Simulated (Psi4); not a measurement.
# C2H3BF (SMILES C=[C]BF) at UHSE06/def2-SVPD

What is the vertical electron affinity of C2H3BF at UHSE06/def2-SVPD? 

Program for the calculation: Psi4 1.11.

## 1. The molecule

The species is C2H3BF (7 atoms), meant as a doublet with charge 0. As SMILES, `C=[C]BF`. Geometry: relaxed at GFN2-xTB.

Bond lengths: C1–C2 1.284 Å, C2–B3 1.482 Å, B3–F4 1.336 Å, C1–H5 1.085 Å, C1–H6 1.085 Å, B3–H7 1.175 Å. Angles: C1–C2–B3 178.7°, C2–B3–F4 119.5°, C2–C1–H5 123.1°, C2–C1–H6 123.2°, C2–B3–H7 123.2°, F4–B3–H7 117.2°, H5–C1–H6 113.7°.

## 2. Energy and gradient at UHSE06/def2-SVPD

Input file calc.dat:

```
memory 1600 MB

molecule {
  0 2
  C     -0.739240     1.166810     0.113650
  C     -0.055700     0.085330     0.002100
  B      0.727900    -1.161970    -0.160850
  F      1.279660    -1.738220     0.911270
  H     -0.299040     2.156100     0.042360
  H     -1.809590     1.177770     0.290350
  H      0.896010    -1.685820    -1.198900
  units angstrom
  symmetry c1
  no_reorient
  no_com
}

set basis def2-SVPD
set reference uks
set puream true
set e_convergence 1e-09
set d_convergence 1e-08
set scf_type pk
set dft_radial_points 99
set dft_spherical_points 590
set maxiter 200

energy_value, wavefunction = gradient('hse06', return_wfn=True)
oeprop(wavefunction, 'LOWDIN_CHARGES', 'WIBERG_LOWDIN_INDICES', 'MULLIKEN_CHARGES', title='HSE06')
print_variables()
```

Run with:

```bash
$ psi4 -n 1 calc.dat calc.out
```

calc.out:

```text
[...]
  Running in c1 symmetry.
[...]
  Nuclear repulsion =   88.617305522116666
[...]
  Multiplicity = 2
[...]
  Nalpha       = 15
  Nbeta        = 14
[...]
    Number of basis functions: 107
[...]
   @UKS iter   1:  -202.14066333988592   -4.83863e-01   5.30438e-03 ADIIS/DIIS
[...]
   @UKS iter  14:  -202.31811218014252   -1.39266e-12   5.71954e-09 DIIS
[...]
   @S^2 Observed:                7.583195295E-01
[...]
  @UKS Final Energy:  -202.31811218014252
   => Energetics <=
    Nuclear Repulsion Energy =             88.6173055221166663
    One-Electron Energy =                -451.4516100506589282
    Two-Electron Energy =                 180.8451923767478604
    DFT Exchange-Correlation Energy =     -20.3290000283481191
    Empirical Dispersion Energy =           0.0000000000000000
    VV10 Nonlocal Energy =                  0.0000000000000000
    Total Energy =                       -202.3181121801425206
[...]
 Multipole Moments:
 ------------------------------------------------------------------------------------
     Multipole            Electronic (a.u.)      Nuclear  (a.u.)        Total (a.u.)
 ------------------------------------------------------------------------------------
 L = 1.  Multiply by 2.5417464519 to convert [e a0] to [Debye]
 Dipole X            :        -17.8316271           17.3366876           -0.4949395
 Dipole Y            :         23.9343620          -23.2302899            0.7040722
 Dipole Z            :        -13.8840673           13.6541972           -0.2298700
 Magnitude           :                                                    0.8907990
[...]
  -Total Gradient:
     Atom            X                  Y                   Z
    ------   -----------------  -----------------  -----------------
       1        0.009132047978    -0.014745438224    -0.001130043393
       2       -0.004024603475     0.006349611446     0.000208957254
       3       -0.005025990718     0.005830860128    -0.007726473308
       4       -0.001915806755     0.001765096976    -0.004591247936
       5       -0.006538483597    -0.007814180451     0.001025477408
       6        0.009869795801     0.002796329037    -0.001677599659
       7       -0.001516229188     0.005839147287     0.013856888105
[...]
  Mulliken Charges: (a.u.)
   Center  Symbol    Alpha    Beta     Spin     Total
       1     C     2.84878  3.13655 -0.28777  0.01466
       2     C     3.32925  2.35203  0.97722  0.31872
       3     B     2.65077  2.50797  0.14280 -0.15874
       4     F     4.71018  4.68010  0.03008 -0.39028
       5     H     0.54228  0.46298  0.07930 -0.00527
       6     H     0.54297  0.46391  0.07906 -0.00687
       7     H     0.37577  0.39646 -0.02069  0.22777
   Total alpha = 15.00000, Total beta = 14.00000, Total charge = -0.00000
  Lowdin Charges: (a.u.)
[...]
```

It took 86 s on 1 thread of Intel Xeon Platinum 8375C at 2.90GHz (Ice Lake), shared host; peak memory 0.74 GiB.

## 3. The singlet anion, same level

Input file run.py:

```python
import psi4

psi4.set_memory(1600000000)
psi4.set_num_threads(1)
psi4.core.set_output_file('run.log', False)

geom = psi4.geometry("""
-1 1
C     -1.39696114     2.20495134     0.21476737
C     -0.10525775     0.16125033     0.00396842
B      1.37553165    -2.19580507    -0.30396245
F      2.41820693    -3.28475974     1.72205073
H     -0.56510370     4.07443850     0.08004880
H     -3.41962950     2.22566274     0.54868198
H      1.69321350    -3.18573810    -2.26559265
units au
symmetry c1
no_reorient
no_com
""")

psi4.set_options({
    'puream': True,
    'e_convergence': 1e-09,
    'd_convergence': 1e-08,
    'scf_type': 'pk',
    'dft_radial_points': 99,
    'dft_spherical_points': 590,
})

E, wfn = psi4.gradient('hse06/def2-SVPD', return_wfn=True)
psi4.oeprop(wfn, 'LOWDIN_CHARGES', 'WIBERG_LOWDIN_INDICES', 'QUADRUPOLE', title='HSE06')
print('gradient / Eh bohr^-1')
print(E.np.round(6))
print(f'energy = {wfn.energy():.10f} Eh')
for k, v in sorted(psi4.core.scalar_variables().items()):
    print(f'{k:45s} {v:18.10f}')
```

Run with:

```bash
$ python run.py
```

run.log (excerpt; [...] marks lines left out):

```text
[...]
  Running in c1 symmetry.
[...]
  Nuclear repulsion =   88.617305534210885
[...]
  Multiplicity = 1
[...]
  Nalpha       = 15
  Nbeta        = 15
[...]
    Number of basis functions: 107
[...]
   @RKS iter   1:  -201.97741474391984   -3.20614e-01   7.46763e-03 ADIIS/DIIS
[...]
   @RKS iter  13:  -202.36799522750204    1.36424e-12   1.02523e-09 DIIS
[...]
  @RKS Final Energy:  -202.36799522750204
   => Energetics <=
    Nuclear Repulsion Energy =             88.6173055342108853
    One-Electron Energy =                -458.5220700095002258
    Two-Electron Energy =                 188.0820986884372985
    DFT Exchange-Correlation Energy =     -20.5453294406500291
    Empirical Dispersion Energy =           0.0000000000000000
    VV10 Nonlocal Energy =                  0.0000000000000000
    Total Energy =                       -202.3679952275020355
[...]
  -Total Gradient:
     Atom            X                  Y                   Z
    ------   -----------------  -----------------  -----------------
       1        0.017685916656    -0.028472666464    -0.002904645880
       2       -0.043107080395     0.070201034772     0.014289111388
       3        0.041174204182    -0.061296774316     0.008023569057
       4       -0.024312211363     0.027832875940    -0.037747315905
       5       -0.005134990756    -0.017177344137     0.000710899044
       6        0.017637155054    -0.002391097813    -0.003076716001
       7       -0.003961682083     0.011324926800     0.020672422660
[...]
 Multipole Moments:
 ------------------------------------------------------------------------------------
     Multipole            Electronic (a.u.)      Nuclear  (a.u.)        Total (a.u.)
 ------------------------------------------------------------------------------------
 L = 1.  Multiply by 2.5417464519 to convert [e a0] to [Debye]
 Dipole X            :        -17.9080305           17.3366876           -0.5713429
 Dipole Y            :         24.0780522          -23.2302898            0.8477624
 Dipole Z            :        -13.7835946           13.6541972           -0.1293975
 Magnitude           :                                                    1.0304744
 L = 2.  Multiply by 1.3450342976 to convert [e a0^2] to [Debye ang]
 Quadrupole XX       :       -112.2170199           88.7456172          -23.4714027
 Quadrupole XY       :        124.0259216         -120.4818379            3.5440837
[...]
```

Standard output:

```text
gradient / Eh bohr^-1
[[ 0.017686 -0.028473 -0.002905]
 [-0.043107  0.070201  0.014289]
 [ 0.041174 -0.061297  0.008024]
 [-0.024312  0.027833 -0.037747]
 [-0.005135 -0.017177  0.000711]
 [ 0.017637 -0.002391 -0.003077]
 [-0.003962  0.011325  0.020672]]
energy = -202.3679952275 Eh
CURRENT ENERGY                                   -202.3679952275
CURRENT REFERENCE ENERGY                         -202.3679952275
DD SOLVATION ENERGY                                 0.0000000000
DFT FUNCTIONAL TOTAL ENERGY                      -202.3679952275
DFT TOTAL ENERGY                                 -202.3679952275
DFT VV10 ENERGY                                     0.0000000000
DFT XC ENERGY                                     -20.5453294407
GRID ELECTRONS ALPHA                               15.0000001857
GRID ELECTRONS BETA                                15.0000001857
GRID ELECTRONS TOTAL                               30.0000003714
NUCLEAR REPULSION ENERGY                           88.6173055342
ONE-ELECTRON ENERGY                              -458.5220700095
PCM POLARIZATION ENERGY                             0.0000000000
PE ENERGY                                           0.0000000000
SCF ITERATION ENERGY                             -202.3679952275
SCF ITERATIONS                                     13.0000000000
SCF TOTAL ENERGY                                 -202.3679952275
TWO-ELECTRON ENERGY                               188.0820986884
XC GRID RADIAL POINTS                              99.0000000000
XC GRID SPHERICAL POINTS                          590.0000000000
XC GRID TOTAL POINTS                           393869.0000000000
```

It took 63 s on 1 thread of Intel Xeon Platinum 8375C at 2.90GHz (Ice Lake), shared host; peak memory 0.74 GiB.

## 4. Summary of results

Level: UHSE06/def2-SVPD.

| quantity | value |
| --- | --- |
| doublet C2H3BF: total energy | -202.31811 Eh |
| doublet C2H3BF: dipole moment | 2.26 D |
| doublet C2H3BF: HOMO energy (highest over α and β) | -6.89 eV |
| doublet C2H3BF: LUMO energy (lowest over α and β) | -3.75 eV |
| doublet C2H3BF: ⟨S²⟩ | 0.758 |
| doublet C2H3BF: largest force on an atom | 0.894 eV/Å |
| singlet anion: total energy | -202.36800 Eh |
| singlet anion: HOMO energy | 1.04 eV |
| singlet anion: LUMO energy | 4.42 eV |
| singlet anion: HOMO–LUMO gap (to an unbound level, set by the basis) | 3.38 eV |
| singlet anion: largest force on an atom | 4.299 eV/Å |
| vertical electron affinity (to the singlet anion) | 1.357 eV |

At fixed nuclei the extra electron is bound by 1.36 eV (31 kcal/mol). The largest force (doublet C2H3BF) is 0.89 eV/Å: the shape isn't a stationary point for this species at this level. Mulliken charges (doublet C2H3BF) run from -0.39 on F4 to +0.32 on C2; in a basis this large or diffuse they mean little. The HOMO (singlet anion) lies at positive energy, 1.04 eV; only total energies tell whether the electron is bound.
